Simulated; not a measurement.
# BeAu2S2: what a guessed cell relaxes into, part 3 of 4

Aim: relax a trial structure of BeAu2S2 and see where it ends.

DFT PBE, scalar-relativistic, plane waves, PAW. The steps go on from the part before.

## (6) Final relaxation

The end of the coarse run is made exact in the group found at a tolerance of 0.06 Å and reduced to its primitive cell.

The input, input.yaml:

```yaml
crystal:
  lattice:
    - [4.3655325828, 0.0, 0.0]
    - [-2.1827662914, 3.7806621177, 0.0]
    - [0.0, 0.0, 6.99367679]
  atoms:
    - { symbol: Be, position: [0.0, 0.0, 0.8722769107] }
    - { symbol: S, position: [0.3333333333, 0.6666666667, 0.8736329049] }
    - { symbol: S, position: [0.6666666667, 0.3333333333, 0.8736329049] }
    - { symbol: Au, position: [0.3333333333, 0.6666666667, 0.3777031547] }
    - { symbol: Au, position: [0.6666666667, 0.3333333333, 0.3777031547] }
basis:
  ecutwfc: 420
kpoints:
  mp_grid: { grid: [12, 12, 6] }
hamiltonian:
  xc: pbe
scf:
  occupations: { method: gaussian, width: 0.1 }
output:
  forces: true
  stress: true
  eigenvalues: true
  write_density: true
  write_potential: true
  elf: true
  volumetric_format: npy
relax:
  adjacent_minimum: "off"
  f_tol: 0.01
  max_steps: 80
  cell: { stress_tol: 0.05 }
```

On the command line:

```console
$ dft run input.yaml --threads 1 --pin off --max-ram 2560MiB --backend cpu --events-out ev --progress --plain --runs-dir out
```

What it wrote:

```text
Warning: RAYON_NUM_THREADS=1 ignored (pool sized by the plan → 1); use --threads N
Engine: dft, aarch64-unknown-linux-gnu
Pseudopotentials: kind: paw
Pseudopotential: Be, paw, valence charge 2, recommended cutoff 420 eV (normal), Be.paw
Pseudopotential: S, paw, valence charge 6, recommended cutoff 420 eV (normal), S.paw
Pseudopotential: Au, paw, valence charge 19, recommended cutoff 420 eV (normal), Au.paw
Functional definition: PBE
  parameter kappa = 0.804
  parameter beta = 0.06672455060314922
  exchange = pbe_x(kappa = kappa, mu = beta*pi^2/3)
  correlation = pbe_c(beta = beta)
Crystal: 5 atoms, lattice volume = 115.428 Å³
Basis set: ecut = 420 eV, 2297 PW (Γ), exchange–correlation on 60×60×96 points (8 copies of the dense FFT grid, shifted against one another)
Bands: 32, of which v1, the nominal top of the filled ones, is band 26 counted from 1 (25 counted from 0)
Symmetry: 12 space group operations
Space group: P6mm (ITA 183), of the structure as read, at distance tolerance 4.9e-5 Å
k-points: 76 of 864 (time reversal used)
Non-local potential: Be, projectors of the file, l = 0: 2, l = 1: 2, l = 2: 1
Non-local potential: S, projectors of the file, l = 0: 2, l = 1: 2, l = 2: 2
Non-local potential: Au, projectors of the file, l = 0: 3, l = 1: 2, l = 2: 2, l = 3: 1
PAW form: soft (Blöchl's): semilocal exchange-correlation on the pseudo side does not see the compensation charge
PAW one-centre angular grid: Be, 110 points (default); XC on 64 Gauss nodes
PAW one-centre angular grid: S, 110 points (default); XC on 64 Gauss nodes
PAW one-centre angular grid: Au, 590 points (default); XC on 64 Gauss nodes
Initial density: superposition of atomic densities (neutral atoms: chi_scale 0, normalization atom), corrected by the library's trained network
Initial wavefunctions: pseudopotential atomic-orbital guess
Functional: x = pbe(κ = 0.804, μ = 0.2195149727645171), c = pbe(β = 0.06672455060314922)
SCF iter   1: F=—  HF=-28191.797148 eV  |F-HF|=—  |Δ(HF+E_count)|=         —  Δρ=5.29e-3  dr2=8.50e-2  ethr=1.77e-3  ⟨swp⟩=6.2  Hψ=10628  notcnv=0
preconditioner: auto → LDOS  [metal: Δε(μ)=0.005 eV  Ē_g=7.266 eV  σ=0.100 eV  W_gap=0.03  n_scr=22 (ndim 8)  ℏωp=20.7 eV  f_vac=0.055  D(μ)=2.74/eV (n_scr^D=22)  β→1.0]
SCF iter   2: F=—  HF=-28191.788516 eV  |F-HF|=—  |Δ(HF+E_count)|=   8.63e-3  Δρ=2.44e-3  dr2=6.36e-3  ethr=1.63e-4  ⟨swp⟩=3.0  Hψ=4407  notcnv=0  defer=21
SCF iter   3: F=—  HF=-28191.787565 eV  |F-HF|=—  |Δ(HF+E_count)|=   9.51e-4  Δρ=1.79e-3  dr2=4.75e-3  ethr=1.22e-5  ⟨swp⟩=2.0  Hψ=4151  notcnv=0  defer=21
SCF iter   4: F=—  HF=-28191.786618 eV  |F-HF|=—  |Δ(HF+E_count)|=   9.48e-4  Δρ=2.42e-4  dr2=1.75e-4  ethr=9.14e-6  ⟨swp⟩=2.0  Hψ=3320  notcnv=0  defer=21
SCF iter   5: F=—  HF=-28191.786591 eV  |F-HF|=—  |Δ(HF+E_count)|=   2.67e-5  Δρ=5.80e-5  dr2=1.22e-5  ethr=3.36e-7  ⟨swp⟩=2.3  Hψ=3431  notcnv=0  defer=21
SCF iter   6: F=—  HF=-28191.786621 eV  |F-HF|=—  |Δ(HF+E_count)|=   2.97e-5  Δρ=2.15e-5  dr2=3.91e-7  ethr=2.35e-8  ⟨swp⟩=2.0  Hψ=3512  notcnv=0  defer=20
SCF iter   7: F=-28191.786621 eV  HF=-28191.786621 eV  |F-HF|=1.25e-8  |Δ(HF+E_count)|=   4.91e-7  Δρ=4.43e-6  dr2=3.85e-8  ethr=1.92e-10  ⟨swp⟩=12.9  Hψ=17596  notcnv=0
SCF 1 converged in 7 iterations: F = -28191.786621 eV  dr2 = 3.85e-8
relax step   1: F+E_penalty+E_count = -28191.78662132 eV  Δ(F+E_penalty+E_count) = +0.000e0 eV  max|allowed force component| = 9.768e-3 eV/Å  Δτ_max = 0.0000 Å  P = -0.342 GPa  Ω = 115.428 Å³  (7 SCF iters, dr2 threshold 1.00e-7 eV, accepted)
Crystal: 5 atoms, lattice volume = 114.975 Å³
Initial density: handed on by an earlier stage of this run
Initial wavefunctions: those handed on with the density
iter 1 solved again at ethr=6.01e-5 eV; its pass at ethr=3.10e-3 eV (dr2=3.13e-2 eV) is discarded
SCF iter   1: F=—  HF=-28191.792017 eV  |F-HF|=—  |Δ(HF+E_count)|=         —  Δρ=5.45e-3  dr2=3.11e-2  ethr=6.01e-5  ⟨swp⟩=1.3  Hψ=11122  notcnv=0
preconditioner: auto → LDOS  [metal: Δε(μ)=0.048 eV  Ē_g=7.317 eV  σ=0.100 eV  W_gap=0.27  n_scr=22 (ndim 8)  ℏωp=20.8 eV  f_vac=0.063  D(μ)=2.14/eV (n_scr^D=10)  β→1.0]
SCF iter   2: F=—  HF=-28191.806420 eV  |F-HF|=—  |Δ(HF+E_count)|=   1.44e-2  Δρ=4.78e-3  dr2=9.16e-2  ethr=5.99e-5  ⟨swp⟩=2.1  Hψ=4706  notcnv=0  recentre
SCF iter   3: F=—  HF=-28191.785528 eV  |F-HF|=—  |Δ(HF+E_count)|=   2.09e-2  Δρ=1.59e-3  dr2=2.51e-3  ethr=5.99e-5  ⟨swp⟩=2.0  Hψ=4390  notcnv=0
SCF iter   4: F=—  HF=-28191.785253 eV  |F-HF|=—  |Δ(HF+E_count)|=   2.75e-4  Δρ=1.23e-4  dr2=1.48e-5  ethr=4.83e-6  ⟨swp⟩=2.0  Hψ=3588  notcnv=0
SCF iter   5: F=—  HF=-28191.785205 eV  |F-HF|=—  |Δ(HF+E_count)|=   4.82e-5  Δρ=3.74e-5  dr2=1.99e-6  ethr=2.84e-8  ⟨swp⟩=2.0  Hψ=3785  notcnv=0
SCF iter   6: F=-28191.785206 eV  HF=-28191.785206 eV  |F-HF|=3.62e-9  |Δ(HF+E_count)|=   8.75e-7  Δρ=9.89e-6  dr2=9.49e-8  ethr=9.62e-10  ⟨swp⟩=10.9  Hψ=17908  notcnv=0
SCF 2 converged in 6 iterations: F = -28191.785206 eV  dr2 = 9.49e-8
relax step   2: F+E_penalty+E_count = -28191.78520577 eV  Δ(F+E_penalty+E_count) = +1.416e-3 eV  max|allowed force component| = 3.652e-2 eV/Å  Δτ_max = 0.0749 Å  P = +0.053 GPa  Ω = 114.975 Å³  energy of the carried Pulay correction = +8.623e-5 eV  (6 SCF iters, dr2 threshold 5.00e-7 eV, rejected (line search))
Crystal: 5 atoms, lattice volume = 114.899 Å³
iter 1 solved again at ethr=4.28e-5 eV; its pass at ethr=3.10e-3 eV (dr2=2.23e-2 eV) is discarded
SCF iter   1: F=—  HF=-28191.793069 eV  |F-HF|=—  |Δ(HF+E_count)|=         —  Δρ=4.47e-3  dr2=2.16e-2  ethr=4.28e-5  ⟨swp⟩=1.9  Hψ=11092  notcnv=0
preconditioner: auto → LDOS  [metal: Δε(μ)=0.041 eV  Ē_g=7.332 eV  σ=0.100 eV  W_gap=0.23  n_scr=22 (ndim 8)  ℏωp=20.8 eV  f_vac=0.061  D(μ)=1.99/eV (n_scr^D=8)  β→1.0]
SCF iter   2: F=—  HF=-28191.803110 eV  |F-HF|=—  |Δ(HF+E_count)|=   1.00e-2  Δρ=4.01e-3  dr2=6.85e-2  ethr=4.14e-5  ⟨swp⟩=2.1  Hψ=4704  notcnv=0  recentre
SCF iter   3: F=—  HF=-28191.787971 eV  |F-HF|=—  |Δ(HF+E_count)|=   1.51e-2  Δρ=1.33e-3  dr2=1.84e-3  ethr=4.14e-5  ⟨swp⟩=2.0  Hψ=4385  notcnv=0
SCF iter   4: F=—  HF=-28191.787604 eV  |F-HF|=—  |Δ(HF+E_count)|=   3.67e-4  Δρ=9.88e-5  dr2=7.36e-6  ethr=3.54e-6  ⟨swp⟩=2.0  Hψ=3560  notcnv=0
SCF iter   5: F=—  HF=-28191.787591 eV  |F-HF|=—  |Δ(HF+E_count)|=   1.37e-5  Δρ=3.88e-5  dr2=1.82e-6  ethr=1.42e-8  ⟨swp⟩=2.0  Hψ=4066  notcnv=0
SCF iter   6: F=—  HF=-28191.787620 eV  |F-HF|=—  |Δ(HF+E_count)|=   2.88e-5  Δρ=9.68e-6  dr2=9.16e-8  ethr=3.50e-9  ⟨swp⟩=2.0  Hψ=3649  notcnv=0
SCF iter   7: F=—  HF=-28191.787620 eV  |F-HF|=—  |Δ(HF+E_count)|=   5.27e-8  Δρ=2.86e-6  dr2=6.76e-9  ethr=1.76e-10  ⟨swp⟩=2.0  Hψ=3619  notcnv=0
SCF iter   8: F=—  HF=-28191.787620 eV  |F-HF|=—  |Δ(HF+E_count)|=   1.05e-8  Δρ=6.54e-7  dr2=3.91e-10  ethr=1.30e-11  ⟨swp⟩=2.0  Hψ=3801  notcnv=0
SCF iter   9: F=-28191.787620 eV  HF=-28191.787620 eV  |F-HF|=1.46e-11  |Δ(HF+E_count)|=  8.51e-10  Δρ=1.27e-7  dr2=1.58e-11  ethr=1.00e-12  ⟨swp⟩=6.1  Hψ=11308  notcnv=0
SCF 3 converged in 9 iterations: F = -28191.787620 eV  dr2 = 1.58e-11
relax step   3: F+E_penalty+E_count = -28191.78761961 eV  Δ(F+E_penalty+E_count) = -9.983e-4 eV  max|allowed force component| = 3.081e-2 eV/Å  Δτ_max = 0.0336 Å  P = +0.178 GPa  Ω = 114.899 Å³  energy of the carried Pulay correction = +1.130e-4 eV  (9 SCF iters, accepted)
[... from here on, the SCF cycles and remarks between the steps are left out ...]
relax step   4: F+E_penalty+E_count = -28191.78830288 eV  Δ(F+E_penalty+E_count) = -6.833e-4 eV  max|allowed force component| = 3.087e-3 eV/Å  Δτ_max = 0.0113 Å  P = +0.047 GPa  Ω = 115.365 Å³  energy of the carried Pulay correction = +5.060e-5 eV  (5 SCF iters, dr2 threshold 9.36e-8 eV, accepted)
relax step   5: F+E_penalty+E_count = -28191.78937991 eV  Δ(F+E_penalty+E_count) = -1.077e-3 eV  max|allowed force component| = 1.858e-3 eV/Å  Δτ_max = 0.0023 Å  P = +0.050 GPa  Ω = 116.717 Å³  energy of the carried Pulay correction = -8.751e-5 eV  (6 SCF iters, dr2 threshold 3.69e-8 eV, accepted)
relax step   6: F+E_penalty+E_count = -28191.78967336 eV  Δ(F+E_penalty+E_count) = -2.934e-4 eV  max|allowed force component| = 6.493e-3 eV/Å  Δτ_max = 0.0032 Å  P = +0.031 GPa  Ω = 117.174 Å³  energy of the carried Pulay correction = -1.361e-4 eV  (5 SCF iters, dr2 threshold 3.83e-8 eV, accepted)
relax step   7: F+E_penalty+E_count = -28191.79087240 eV  Δ(F+E_penalty+E_count) = -1.199e-3 eV  max|allowed force component| = 4.255e-2 eV/Å  Δτ_max = 0.0138 Å  P = +0.034 GPa  Ω = 120.819 Å³  energy of the carried Pulay correction = -4.991e-4 eV  (7 SCF iters, dr2 threshold 3.54e-8 eV, accepted)
relax step   8: F+E_penalty+E_count = -28191.79143936 eV  Δ(F+E_penalty+E_count) = -5.670e-4 eV  max|allowed force component| = 2.430e-2 eV/Å  Δτ_max = 0.0065 Å  P = +0.009 GPa  Ω = 121.284 Å³  energy of the carried Pulay correction = -5.472e-4 eV  (5 SCF iters, dr2 threshold 1.13e-7 eV, accepted)
relax step   9: F+E_penalty+E_count = -28191.79177276 eV  Δ(F+E_penalty+E_count) = -3.334e-4 eV  max|allowed force component| = 9.288e-4 eV/Å  Δτ_max = 0.0113 Å  P = +0.003 GPa  Ω = 121.656 Å³  energy of the carried Pulay correction = -5.839e-4 eV  (6 SCF iters, dr2 threshold 3.69e-8 eV, accepted)
relax step  10: F+E_penalty+E_count = -28191.79174220 eV  Δ(F+E_penalty+E_count) = +3.056e-5 eV  max|allowed force component| = 8.637e-4 eV/Å  Δτ_max = 0.0025 Å  P = +0.003 GPa  Ω = 122.065 Å³  energy of the carried Pulay correction = -6.235e-4 eV  (8 SCF iters, accepted)
Basis set: ecut = 420 eV, 2419 PW (Γ), exchange–correlation on 60×60×108 points (8 copies of the dense FFT grid, shifted against one another)
Initial wavefunctions: pseudopotential atomic-orbital guess (no wavefunctions were taken with the density)
iter 1 solved again at ethr=3.66e-7 eV; its pass at ethr=3.10e-3 eV (dr2=1.90e-4 eV) is discarded
SCF iter   1: F=—  HF=-28191.784464 eV  |F-HF|=—  |Δ(HF+E_count)|=         —  Δρ=5.56e-4  dr2=1.02e-5  ethr=3.66e-7  ⟨swp⟩=3.0  Hψ=16706  notcnv=0
preconditioner: auto → LDOS  [metal: Δε(μ)=0.008 eV  Ē_g=7.321 eV  σ=0.100 eV  W_gap=0.05  n_scr=22 (ndim 8)  ℏωp=20.2 eV  f_vac=0.092  D(μ)=1.05/eV (n_scr^D=2)  β→1.0]
SCF iter   2: F=—  HF=-28191.792662 eV  |F-HF|=—  |Δ(HF+E_count)|=   8.20e-3  Δρ=4.52e-5  dr2=4.37e-6  ethr=1.96e-8  ⟨swp⟩=2.0  Hψ=3820  notcnv=0
SCF iter   3: F=—  HF=-28191.792657 eV  |F-HF|=—  |Δ(HF+E_count)|=   4.28e-6  Δρ=4.09e-5  dr2=2.03e-6  ethr=8.41e-9  ⟨swp⟩=2.0  Hψ=3770  notcnv=0
SCF iter   4: F=—  HF=-28191.792661 eV  |F-HF|=—  |Δ(HF+E_count)|=   3.16e-6  Δρ=9.16e-6  dr2=1.19e-7  ethr=3.90e-9  ⟨swp⟩=2.0  Hψ=3392  notcnv=0
SCF iter   5: F=—  HF=-28191.792661 eV  |F-HF|=—  |Δ(HF+E_count)|=   1.17e-7  Δρ=2.69e-6  dr2=2.08e-8  ethr=2.29e-10  ⟨swp⟩=2.0  Hψ=3638  notcnv=0
SCF iter   6: F=—  HF=-28191.792661 eV  |F-HF|=—  |Δ(HF+E_count)|=   5.70e-9  Δρ=1.04e-6  dr2=4.08e-9  ethr=4.00e-11  ⟨swp⟩=2.1  Hψ=3639  notcnv=0
SCF iter   7: F=—  HF=-28191.792661 eV  |F-HF|=—  |Δ(HF+E_count)|=  1.24e-10  Δρ=2.31e-7  dr2=1.16e-10  ethr=7.86e-12  ⟨swp⟩=2.0  Hψ=3330  notcnv=0
SCF iter   8: F=-28191.792661 eV  HF=-28191.792661 eV  |F-HF|=3.64e-12  |Δ(HF+E_count)|=  8.00e-11  Δρ=3.12e-8  dr2=1.03e-12  ethr=1.00e-12  ⟨swp⟩=6.2  Hψ=11026  notcnv=0
SCF 11 converged in 8 iterations: F = -28191.792661 eV  dr2 = 1.03e-12
relax step  11: F+E_penalty+E_count = -28191.79266069 eV  Δ(F+E_penalty+E_count) = -9.185e-4 eV  max|allowed force component| = 8.633e-4 eV/Å  Δτ_max = 0.0000 Å  P = +0.013 GPa  Ω = 122.065 Å³  stress off target by 2.19e-2 GPa  SCF on the basis re-selected at this cell (its energy is not comparable with the rows above)  (8 SCF iters)
basis re-selected at this cell: Δ(F+E_penalty+E_count) = -9.185e-4 eV, ΔP = +0.010 GPa vs the last step (what re-selecting the basis moved, of the pressure what is left beyond the Pulay correction that the steps carried, after the strain that the cell walked since its last selection, with what the two solves' SCF thresholds leave and, on support functions, any second-order correction that the steps lacked; it is no measure of the basis error at this ecutwfc). The dense FFT grid was sized anew with the basis: this SCF ran on 30×30×54 points, the steps before it on 30×30×48, so part of this shift can come from that change (see relax.cell in the input reference). This SCF's stress stands 2.19e-2 GPa from its target on what of the cell is left free (relax.cell.stress_tol is 5.00e-2 GPa) and its largest allowed force component is 8.63e-4 eV/Å (relax.f_tol is 1.00e-2 eV/Å): within both
SCF converged after 8 iterations
Free energy (F): -28191.792661 eV
Harris-Foulkes:  -28191.792661 eV  (|F-HF|=3.64e-12)
Internal energy: -28191.787400 eV  (E = F + TS)
E sigma→0 (E₀):  -28191.790030 eV
Entropy (-TS):   -0.005260 eV (-1.052 meV/atom)
Fermi energy:    6.475782 eV
--- Per-component energies (eV) ---
  E_band       = -904.425903
  E_kinetic    = 1435.079716
  E_local      = -8140.469164  (includes V_loc(G=0)·N_el)
  E_nonlocal   = 209.657164
  E_hartree    = 3532.778319
  E_xc         = -664.493017
  E_vxc        = -738.552883  (∫ρ·V_xc dr)
  E_paw        = -20673.343759  (= ΣΔE_a)
  E_vpaw       = -735.700227  (= ΣTr[D̂ρ^β])
  E_aug_tail   = 0.002865  (compensation charges beyond the density's cutoff)
  E_ewald      = -3890.999525
  E_smearing   = -0.005260  (= −TS)
  E_closure    = 0.000000  (closes the sum)
  Σ components = -28191.792661   (vs F -28191.792661, Δ=0.00e0)
--- Forces (eV/Å), atoms counted from 1 ---
  atom   1  Be     0.00000000     0.00000000     0.00086349
  atom   2  S     -0.00000000     0.00000000    -0.00057022
  atom   3  S      0.00000000    -0.00000000    -0.00057022
  atom   4  Au     0.00000000    -0.00000000     0.00013897
  atom   5  Au     0.00000000     0.00000000     0.00013897
  max |Σ_I F_I| component: 9.94e-7 eV/Å
--- Stress (GPa, compression-positive) ---
        0.008568      -0.000000      -0.000000
       -0.000000       0.008568      -0.000000
       -0.000000      -0.000000       0.021918
  P = ⅓ Tr σ = 0.0130 GPa (0.130 kbar)
--- Band table (eV; the first three rows and the last of 76) ---
  k-point 0: bands = ["-98.0530", "-98.0038", "-49.8203", "-49.8203", "-49.4461", "-49.4461", "-49.2271", "-49.1467", "-8.5849", "-3.0777", "0.3429", "1.6034", "1.6034", "2.2793", "2.5783", "2.5783", "2.7637", "2.7637", "3.1399", "3.1399", "3.4958", "4.0850", "4.0850", "4.7226", "4.7226", "4.8246", "6.8488", "7.8581", "9.4131", "11.7771", "13.5854", "14.5029"]
  k-point 1: bands = ["-98.0530", "-98.0038", "-49.8203", "-49.8203", "-49.4461", "-49.4461", "-49.2271", "-49.1467", "-8.5846", "-3.0773", "0.3278", "1.6015", "1.6015", "2.1921", "2.5778", "2.5778", "2.7674", "2.7674", "3.1408", "3.1408", "3.7043", "4.0806", "4.0806", "4.7267", "4.7267", "4.8032", "6.8831", "7.7787", "9.2116", "11.5696", "14.2414", "14.2414"]
  k-point 2: bands = ["-98.0530", "-98.0038", "-49.8203", "-49.8203", "-49.4461", "-49.4461", "-49.2271", "-49.1467", "-8.5838", "-3.0764", "0.2975", "1.5978", "1.5978", "2.0659", "2.5768", "2.5768", "2.7747", "2.7747", "3.1425", "3.1425", "4.0720", "4.0720", "4.1080", "4.7348", "4.7348", "4.7621", "6.9502", "7.5397", "8.8866", "11.3766", "13.9622", "13.9622"]
  k-point 75: bands = ["-98.0284", "-98.0284", "-49.8592", "-49.6344", "-49.6344", "-49.4059", "-49.1870", "-49.1870", "-6.6123", "-6.6123", "-0.7306", "0.8429", "1.7151", "1.7151", "2.3110", "3.4987", "3.4987", "3.6688", "3.6688", "4.5478", "4.5478", "4.9191", "4.9191", "5.2158", "6.2281", "6.4744", "6.4744", "7.4923", "8.1579", "9.5754", "9.6790", "12.0144"]
--- Relaxed structure (10 steps of the walk, 9 accepted, 1 SCFs on fresh bases) ---
  F+E_penalty+E_count = -28191.79266069 eV   max|allowed force component| = 8.633e-4 eV/Å   (the final SCF, on the basis selected at the relaxed cell)
  cell:  # Å, volume = 122.0647 Å³
    - [4.338425553727848, -4.835026571842055e-33, 1.5641378210524887e-17]
    - [-2.169212776863924, 3.757186741955887, -7.820689105262442e-18]
    - [2.505782322787558e-17, 2.0978252278613726e-33, 7.488504445077265]
  atoms:
    - { symbol: Be, position: [2.397565204496379e-19, -2.69311282581616e-33, 0.8749729230002327] }
    - { symbol: S, position: [0.3333333333333333, 0.6666666666666666, 0.875045487369968] }
    - { symbol: S, position: [0.6666666666666666, 0.3333333333333333, 0.875045487369968] }
    - { symbol: Au, position: [0.3333333333333333, 0.6666666666666666, 0.37494256607991544] }
    - { symbol: Au, position: [0.6666666666666666, 0.3333333333333333, 0.37494256607991544] }
```

Run time: 4.7 min. Hardware: 1 thread of Arm Neoverse V2, shared host; peak memory 0.51 GiB.

Step by step:

| step | E - E(step 1) (eV/cell) | largest force component (eV/Å) | pressure (GPa) | volume (Å³) |
| --- | --- | --- | --- | --- |
| 1 | 0.0000 | 0.0098 | -0.34 | 115.43 |
| 2 | 0.0014 | 0.0365 | 0.05 | 114.97 |
| 3 | -0.0010 | 0.0308 | 0.18 | 114.90 |
| 4 | -0.0017 | 0.0031 | 0.05 | 115.36 |
| 5 | -0.0028 | 0.0019 | 0.05 | 116.72 |
| 6 | -0.0031 | 0.0065 | 0.03 | 117.17 |
| 7 | -0.0043 | 0.0425 | 0.03 | 120.82 |
| 8 | -0.0048 | 0.0243 | 0.01 | 121.28 |
| 9 | -0.0052 | 0.0009 | 0.00 | 121.66 |
| 10 | -0.0051 | 0.0009 | 0.00 | 122.06 |
| 11 | -0.0060 | 0.0009 | 0.01 | 122.06 |

Step 1 is the start. Step 11 repeats the geometry before it on a plane-wave basis chosen anew for that cell, so its energy need not be comparable with the rows above. Step 2 was tried and not accepted.

|  | before | after | change |
| --- | --- | --- | --- |
| a (Å) | 4.366 | 4.338 | -0.6 % |
| b (Å) | 4.366 | 4.338 | -0.6 % |
| c (Å) | 6.994 | 7.489 | +7.1 % |
| volume (Å³/atom) | 23.09 | 24.41 | +5.7 % |
| shortest distance (Å) | 2.520 | 2.505 | -0.6 % |
| space group (0.01 Å) | P6mm | P6/mmm | changed |

The run keeps the 12 symmetry operations of the start, so it could not have lowered the symmetry.

Density in a lattice plane of the grid's cell (edges 4.34 and 4.34 Å, at 0.875 of the third edge), which holds Be and S.

Ten even steps from ' ' (0.04 e/Å³) to '@' (1.06 e/Å³):
```
    ..........::::----====----::::..........    
..........::::--==++****++++==--::::..........  
......::::--==**##%%%%%%##**++--::::............
......::--++##%%@@@@@@@@@@##++--::::............
....::--++##@@@@##**##@@@@##++--::..............
..::--++##@@%%++----**@@@@**==--::..::::::::::..
::::==**%%@@**--::==%%@@##++--::::::::----::::::
::--==##@@%%##++**%%@@%%++----::----========--::
----++##@@@@@@@@@@@@##++==----==++**####**++==--
----++**%%@@@@@@%%**++------++**%%@@@@@@%%**++--
----==++**####**++==----==++##@@@@@@@@@@@@##++--
::::--========----::----++%%@@%%**++##%%@@##==--
::::::::----::::::::--++##@@%%==::--**@@%%**==::
....::::::::::..::--==**@@@@**----++%%@@##++--::
................::--++##@@@@##**##@@@@##++--::..
..............::::--++##@@@@@@@@@@%%##++--::....
..............::::--++**##%%%%%%##**==--::::....
..  ..........::::--==++++****++==--::::........
      ..........::::----====----::::..........  
      ..........::::::------::::::..........    
```
Columns run along the first of these edges and rows up along the second, over one cell in 24 and 20 even steps from the bottom left corner. Atoms in the plane (fractional): Be at (0.00, 1.00), S at (0.33, 0.67), S at (0.67, 0.33).

ELF in the same plane.

Ten even steps from '0' (0.00) to '9' (0.82):
```
002566555555555555664200
135676777788877766764200
466778899888999877765433
666789998668999876666666
556899864247999765566766
446898620037998644567765
447886300148986445778764
347886312478854467899864
357887667887544689999875
357899999875357899999875
357899998644578876678875
346899876445887421368874
446787754468984100368874
456776544689973002689864
566766556799974246899865
666666667899986689998766
433456777899988899887766
100246766777888777767653
000246655555555555566520
000356544333333344565300
```
Columns run along the first of these edges and rows up along the second, over one cell in 24 and 20 even steps from the bottom left corner. Atoms in the plane (fractional): Be at (0.00, 1.00), S at (0.33, 0.67), S at (0.67, 0.33).

Both are smooth fields of the valence electrons: close to the nuclei they are not physical.

Outside the cores ELF peaks at 0.94 beside S, off the lines to its neighbours, 0.8 Å from S.

[end of part 3 of 4]
